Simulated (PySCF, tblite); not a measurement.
# Hf2H6O7, a small molecule taken as a stand-in for a surface group (hafnium hydroxide): NMR shifts, core binding energies and electronic excitations, part 2 of 2

tblite 0.8.0 and PySCF 2.14.0. Atoms count from 0, parts from 1.

## 5. X-ray photoelectron lines: SCAN, X2C

Job settings and geometry (Å):

```
{"job": {"kind": "xps", "holes": 5}, "charge": 0, "multiplicity": 1}
O      1.385195    -1.821716    -2.204446
Hf     0.025138    -0.736929    -1.312026
O      1.543604     0.069766     0.081768
O     -1.426834    -0.661863    -2.601254
O     -0.663648    -1.248664     0.463388
Hf    -0.136703     0.383091     1.429673
O     -1.686792     1.379984     2.059765
O     -0.459224     1.256975    -0.582696
O      0.958799     0.166981     3.024912
H      2.225356    -2.276232    -2.227844
H      2.222529     0.707342    -0.155690
H     -2.020157    -0.651765    -3.347853
H     -2.319374     1.884962     2.564498
H     -1.333353     1.617447    -0.777461
H      1.674100    -0.095048     3.599908
```

With the program's defaults for keys left out, this is: delta-SCF UKS SCAN, pcX-2 on the ionised atom, pcseg-1 elsewhere (x2c-SVPall past Kr), spin-free X2C.

Log:

```text
ground state, core basis on atom 0 (O), 291 functions
  cycle   1  E = -30689.72660043  |g| = 2.12e+00
  cycle   2  E = -30682.47929664  |g| = 6.07e+00
  cycle   3  E = -30690.31418602  |g| = 1.06e+00
  cycle   4  E = -30690.49356106  |g| = 6.06e-01
  cycle   5  E = -30690.54579370  |g| = 2.83e-01
  cycle   6  E = -30690.56196241  |g| = 1.05e-01
  cycle   7  E = -30690.56379570  |g| = 3.83e-02
  cycle   8  E = -30690.56407750  |g| = 8.08e-03
  cycle   9  E = -30690.56409914  |g| = 3.19e-03
  cycle  10  E = -30690.56410823  |g| = 1.85e-03
  cycle  11  E = -30690.56409422  |g| = 2.65e-04
  E(ground) = -30691.13419716 Eh
hole in O 1s of atom 0
  cycle   1  E = -30669.98630628  |g| = 2.23e+00
  cycle   2  E = -30667.23437671  |g| = 2.72e+00
  cycle   3  E = -30670.13953942  |g| = 1.20e+00
  cycle   4  E = -30670.72077353  |g| = 5.27e-01
  cycle   5  E = -30670.78549098  |g| = 2.98e-01
  cycle   6  E = -30670.81544671  |g| = 1.38e-01
  cycle   7  E = -30670.82149584  |g| = 6.19e-02
  cycle   8  E = -30670.82287653  |g| = 2.19e-02
  cycle   9  E = -30670.82300036  |g| = 1.00e-02
  cycle  10  E = -30670.82305052  |g| = 3.16e-03
  cycle  11  E = -30670.82305173  |g| = 1.34e-03
  cycle  12  E = -30670.82305492  |g| = 7.49e-04
  cycle  13  E = -30670.82305106  |g| = 2.16e-04
  E(ion) = -30671.39509790 Eh   <S^2> = 0.7619   hole on atom = 1.000   binding energy = 537.128 eV
ground state, core basis on atom 2 (O), 291 functions
  cycle   1  E = -30690.56031433  |g| = 1.31e-01
  cycle   2  E = -30690.55364574  |g| = 2.10e-01
  cycle   3  E = -30690.56160834  |g| = 4.45e-02
  cycle   4  E = -30690.56197560  |g| = 1.34e-02
  cycle   5  E = -30690.56199486  |g| = 3.56e-03
  cycle   6  E = -30690.56196652  |g| = 1.19e-03
  cycle   7  E = -30690.56196167  |g| = 4.05e-04
  E(ground) = -30691.13324323 Eh
hole in O 1s of atom 2
  cycle   1  E = -30669.96744401  |g| = 2.23e+00
  cycle   2  E = -30667.30506139  |g| = 2.84e+00
  cycle   3  E = -30670.12085332  |g| = 1.27e+00
  cycle   4  E = -30670.69266101  |g| = 5.54e-01
  cycle   5  E = -30670.77369933  |g| = 2.71e-01
  cycle   6  E = -30670.78674159  |g| = 2.01e-01
  cycle   7  E = -30670.80177205  |g| = 5.18e-02
  cycle   8  E = -30670.80285905  |g| = 1.58e-02
  cycle   9  E = -30670.80290814  |g| = 9.20e-03
  cycle  10  E = -30670.80295315  |g| = 1.57e-03
  cycle  11  E = -30670.80293583  |g| = 8.13e-04
  cycle  12  E = -30670.80293461  |g| = 2.68e-04
  E(ion) = -30671.37551205 Eh   <S^2> = 0.7621   hole on atom = 1.000   binding energy = 537.635 eV
ground state, core basis on atom 3 (O), 291 functions
  cycle   1  E = -30690.56323115  |g| = 1.29e-01
  cycle   2  E = -30690.55705175  |g| = 2.04e-01
  cycle   3  E = -30690.56433713  |g| = 4.86e-02
  cycle   4  E = -30690.56464742  |g| = 2.60e-02
  cycle   5  E = -30690.56476595  |g| = 4.70e-03
  cycle   6  E = -30690.56477643  |g| = 2.05e-03
  cycle   7  E = -30690.56479070  |g| = 4.73e-04
  E(ground) = -30691.13479253 Eh
hole in O 1s of atom 3
  cycle   1  E = -30669.98240170  |g| = 2.23e+00
  cycle   2  E = -30667.17954332  |g| = 2.73e+00
  cycle   3  E = -30670.13664166  |g| = 1.20e+00
  cycle   4  E = -30670.73432437  |g| = 4.80e-01
  cycle   5  E = -30670.78664237  |g| = 2.77e-01
  cycle   6  E = -30670.81027023  |g| = 1.44e-01
  cycle   7  E = -30670.81734831  |g| = 5.77e-02
  cycle   8  E = -30670.81850642  |g| = 2.14e-02
  cycle   9  E = -30670.81866039  |g| = 9.30e-03
  cycle  10  E = -30670.81868910  |g| = 2.99e-03
  cycle  11  E = -30670.81869149  |g| = 1.34e-03
  cycle  12  E = -30670.81869227  |g| = 7.14e-04
  cycle  13  E = -30670.81869187  |g| = 1.89e-04
  E(ion) = -30671.39007945 Eh   <S^2> = 0.7617   hole on atom = 1.000   binding energy = 537.281 eV
ground state, core basis on atom 4 (O), 291 functions
  cycle   1  E = -30690.56377966  |g| = 1.49e-01
  cycle   2  E = -30690.54693984  |g| = 3.18e-01
  cycle   3  E = -30690.56550965  |g| = 6.67e-02
  cycle   4  E = -30690.56577284  |g| = 5.47e-02
  cycle   5  E = -30690.56637570  |g| = 4.77e-03
  cycle   6  E = -30690.56636619  |g| = 1.91e-03
  cycle   7  E = -30690.56636795  |g| = 5.97e-04
  cycle   8  E = -30690.56635855  |g| = 2.13e-04
  E(ground) = -30691.13675248 Eh
hole in O 1s of atom 4
  cycle   1  E = -30669.99384857  |g| = 2.25e+00
  cycle   2  E = -30669.33513967  |g| = 2.36e+00
  cycle   3  E = -30670.67534992  |g| = 6.92e-01
  cycle   4  E = -30670.58911894  |g| = 8.30e-01
  cycle   5  E = -30670.86147381  |g| = 9.62e-02
  cycle   6  E = -30670.86303840  |g| = 7.78e-02
  cycle   7  E = -30670.86524647  |g| = 2.21e-02
  cycle   8  E = -30670.86542679  |g| = 4.06e-03
  cycle   9  E = -30670.86544425  |g| = 3.42e-03
  cycle  10  E = -30670.86545324  |g| = 1.41e-03
  cycle  11  E = -30670.86544287  |g| = 4.65e-04
  E(ion) = -30671.43732916 Eh   <S^2> = 0.7654   hole on atom = 1.000   binding energy = 536.049 eV
ground state, core basis on atom 7 (O), 291 functions
  cycle   1  E = -30690.55863074  |g| = 1.74e-01
  cycle   2  E = -30690.53220384  |g| = 3.92e-01
  cycle   3  E = -30690.56220836  |g| = 5.08e-02
  cycle   4  E = -30690.56256152  |g| = 2.94e-02
  cycle   5  E = -30690.56272522  |g| = 7.87e-03
  cycle   6  E = -30690.56272767  |g| = 1.01e-03
  cycle   7  E = -30690.56272825  |g| = 5.48e-04
  cycle   8  E = -30690.56273498  |g| = 1.35e-04
  E(ground) = -30691.13320589 Eh
hole in O 1s of atom 7
  cycle   1  E = -30669.95987008  |g| = 2.24e+00
  cycle   2  E = -30667.27423251  |g| = 2.89e+00
  cycle   3  E = -30670.16235746  |g| = 1.22e+00
  cycle   4  E = -30670.69614571  |g| = 5.33e-01
  cycle   5  E = -30670.77438819  |g| = 2.42e-01
  cycle   6  E = -30670.79178174  |g| = 1.31e-01
  cycle   7  E = -30670.79758032  |g| = 4.78e-02
  cycle   8  E = -30670.79848203  |g| = 1.43e-02
  cycle   9  E = -30670.79851205  |g| = 1.04e-02
  cycle  10  E = -30670.79858275  |g| = 3.12e-03
  cycle  11  E = -30670.79855971  |g| = 9.22e-04
  cycle  12  E = -30670.79855499  |g| = 5.64e-04
  cycle  13  E = -30670.79857246  |g| = 2.50e-04
  E(ion) = -30671.37053304 Eh   <S^2> = 0.7624   hole on atom = 1.000   binding energy = 537.770 eV
```

It took 2.8 min on 1 thread of Arm Neoverse V2, shared host; peak memory 1.3 GiB.

Atoms past Kr, which the light-atom basis doesn't hold, take an all-electron relativistic set.

Binding energies by hole, beside the orbital energy of the ground state; the difference holds orbital relaxation and, for a density functional, its self-interaction error:

```csv
hole,stands for,environment,ΔSCF (eV),−ε (eV),⟨S²⟩
O1s on O0,O0,"oxygen bonded to Hf, H",537.13,515.9,0.762
O1s on O2,O2,"oxygen bonded to 2 Hf, H",537.64,516.4,0.762
O1s on O3,O3,"oxygen bonded to Hf, H",537.28,516.0,0.762
O1s on O4,O4,oxygen bonded to 2 Hf,536.05,515.7,0.765
O1s on O7,O7,"oxygen bonded to 2 Hf, H",537.77,516.6,0.762
```

## 6. Ultraviolet spectrum: CAM-B3LYP/def2-SVPD

Settings changed since step 5:

```diff
@@ -1,2 +1,2 @@
-{"job": {"kind": "xps", "holes": 5}, "charge": 0, "multiplicity": 1}
+{"job": {"kind": "uv", "xc": "CAM-B3LYP", "basis": "def2-SVPD", "nstates": 6, "ntriplets": 2, "ip": true}, "charge": 0, "multiplicity": 1}
 O      1.385195    -1.821716    -2.204446
```

With the program's defaults for keys left out, this is: TDDFT CAM-B3LYP/def2-SVPD, vertical, gas phase, core orbitals frozen in the response.

Log:

```text
coarse grid: 68776 points
cycle   1  E = -625.4035436425  dE = -2.501e+01  |g| = 1.908e+00  |ddm| = 1.167e+01
cycle   2  E = -624.7489439407  dE =  6.546e-01  |g| = 2.695e+00  |ddm| = 4.365e+00
cycle   3  E = -626.1089809032  dE = -1.360e+00  |g| = 4.531e-01  |ddm| = 2.426e+00
cycle   4  E = -626.1447795429  dE = -3.580e-02  |g| = 1.596e-01  |ddm| = 5.660e-01
cycle   5  E = -626.1489693675  dE = -4.190e-03  |g| = 5.276e-02  |ddm| = 1.877e-01
cycle   6  E = -626.1495429799  dE = -5.736e-04  |g| = 5.321e-03  |ddm| = 6.939e-02
cycle   7  E = -626.1495500042  dE = -7.024e-06  |g| = 1.977e-03  |ddm| = 1.605e-02
final grid: 141440 points
cycle   8  E = -626.1494587311  dE = -2.676e-07  |g| = 2.364e-03  |ddm| = 9.543e-03
cycle   9  E = -626.1494575290  dE =  1.202e-06  |g| = 3.508e-03  |ddm| = 5.342e-03
cycle  10  E = -626.1494597605  dE = -2.231e-06  |g| = 2.580e-04  |ddm| = 2.927e-03
cycle  11  E = -626.1494597722  dE = -1.173e-08  |g| = 9.804e-05  |ddm| = 4.338e-04
cycle  12  E = -626.1494597743  dE = -2.047e-09  |g| = 3.646e-05  |ddm| = 1.056e-04
cycle  13  E = -626.1494597747  dE = -4.738e-10  |g| = 7.491e-06  |ddm| = 9.184e-05
converged SCF energy = -626.1494597747

Static polarisability (au): isotropic 100.231, principal 76.372 102.097 122.224

Singlet excitations
state   eV       nm        f      main configurations
  1   5.9088    209.8   0.00046   H->L 0.81, H->L+2 0.12
  2   6.2735    197.6   0.01157   H-1->L 0.74
  3   6.3097    196.5   0.00349   H-2->L 0.70
  4   6.3646    194.8   0.00042   H-3->L 0.77
  5   6.6800    185.6   0.00221   H-4->L 0.63, H->L+1 0.10, H-3->L+1 0.08
  6   6.7108    184.8   0.01683   H-5->L 0.72

Triplet excitations (Tamm-Dancoff, eV): 5.7459 5.9559
Vertical ionisation energy (delta-SCF) = 10.3249 eV
Vertical electron affinity (delta-SCF) = -0.1470 eV
```

Wall time 13 min (1 thread of Arm Neoverse V2, shared host); peak memory 1.9 GiB.

The orbitals next to the gap, with their largest atomic shares:

```
orbital      eV                        atoms
 HOMO−3  -10.05    O8 29 %, O0 26 %, O2 14 %
 HOMO−2   -9.94    O3 31 %, O0 23 %, O4 12 %
 HOMO−1   -9.94    O6 28 %, O4 19 %, O8 19 %
   HOMO   -9.79      O4 50 %, O0 9 %, O7 8 %
   LUMO   -0.42   Hf5 36 %, Hf1 33 %, O4 7 %
 LUMO+1    0.55   Hf1 36 %, Hf5 35 %, O7 6 %
 LUMO+2    0.78  Hf5 26 %, Hf1 25 %, O2 10 %
```

With each of the 6 states as a Gaussian band of 0.4 eV half-width at 1/e, the curve within the window shown has maxima at 190 nm (ε 1,100) L/(mol cm). Beyond the last state computed it falls off for lack of states. The curve at chosen wavelengths:

```
 nm  ε (L/mol/cm)
177           457
179           607
181           753
184           932
186          1011
188          1054
190          1064
193          1027
195           974
197           903
199           817
202           670
204           568
206           468
208           375
211           256
213           192
215           141
217           101
220            60
222            41
224            28
226            19
229            10
231             7
233             4
```

Ground-state properties from the same run:

```csv
property,computed
dipole moment (D),2.86
polarisability (Å³),14.85
HOMO–LUMO gap (eV),9.37
−ε(HOMO) (eV),9.79
```

## 7. Summary of results

The summary covers parts 1 to 2.

```
                                                    quantity                                                     value
                                                 point group                                                        C1
                        rotational constants (main isotopes)                                      1.71, 0.37, 0.33 GHz
              1H shifts against TMS (PBE0/def2-SVP+pcSseg-1)                    4.78, 3.13, 2.65, 2.42, 2.34, 2.19 ppm
             17O shifts against H2O (PBE0/def2-SVP+pcSseg-1)       597.0, 191.9, 168.7, 162.6, 156.6, 156.2, 148.2 ppm
O1s binding energies, SCAN/pcX-2 (standing for 5 of 7 atoms)  O7 537.77, O2 537.64, O3 537.28, O0 537.13, O4 536.05 eV
                        lowest singlet (CAM-B3LYP/def2-SVPD)                               5.91 eV (210 nm), f = 0.000
                    brightest single state of those computed                               state 6, 6.71 eV, f = 0.017
                                              lowest triplet                                                   5.75 eV
                           vertical ionisation energy (ΔSCF)                                                  10.32 eV
                           vertical electron affinity (ΔSCF)          -0.15 eV (unbound: the value hangs on the basis)
```

**Reading.** On relaxing, metal atoms bound new neighbours (Hf1–O7, O2–Hf5). Relaxing lowered the energy by 1.310 eV in 21 steps; the close pair that moved most is Hf1–H11, from 2.397 to 2.887 Å (PBE0/def2-SVP). No frequency check was run at this level, so the end point may be a saddle. At PBE0/def2-SVP+pcSseg-1: The largest span, 525 ppm, is at O4, where the paramagnetic term is -658 ppm. O7 (oxygen bonded to 2 Hf, H) binds its O1s electron 1.72 eV more tightly than O4 (oxygen bonded to 2 Hf). Only 5 of the 7 O atoms are covered by sound results. The first singlet state (HOMO→LUMO 0.81, HOMO→LUMO+2 0.12) lies at 5.91 eV and is dark; of the 6 states computed, the strongest absorption comes from state 6 at 6.71 eV (the last computed, so partners may be missing). The lowest triplet lies 0.16 eV below the lowest singlet (triplets in Tamm-Dancoff, singlets in full TDDFT). Spin-orbit coupling, left out, mixes singlets and triplets in elements this heavy. The orbital energy would give 9.79 eV for ionisation, ΔSCF gives 10.32 eV. Spin-orbit coupling is left out, which matters for shieldings and couplings at and beside the heavy atoms. A capped cluster stands for the solid here, so long-range fields and strain are missing, and bands or shifts of the capping hydrogens have no counterpart in it.
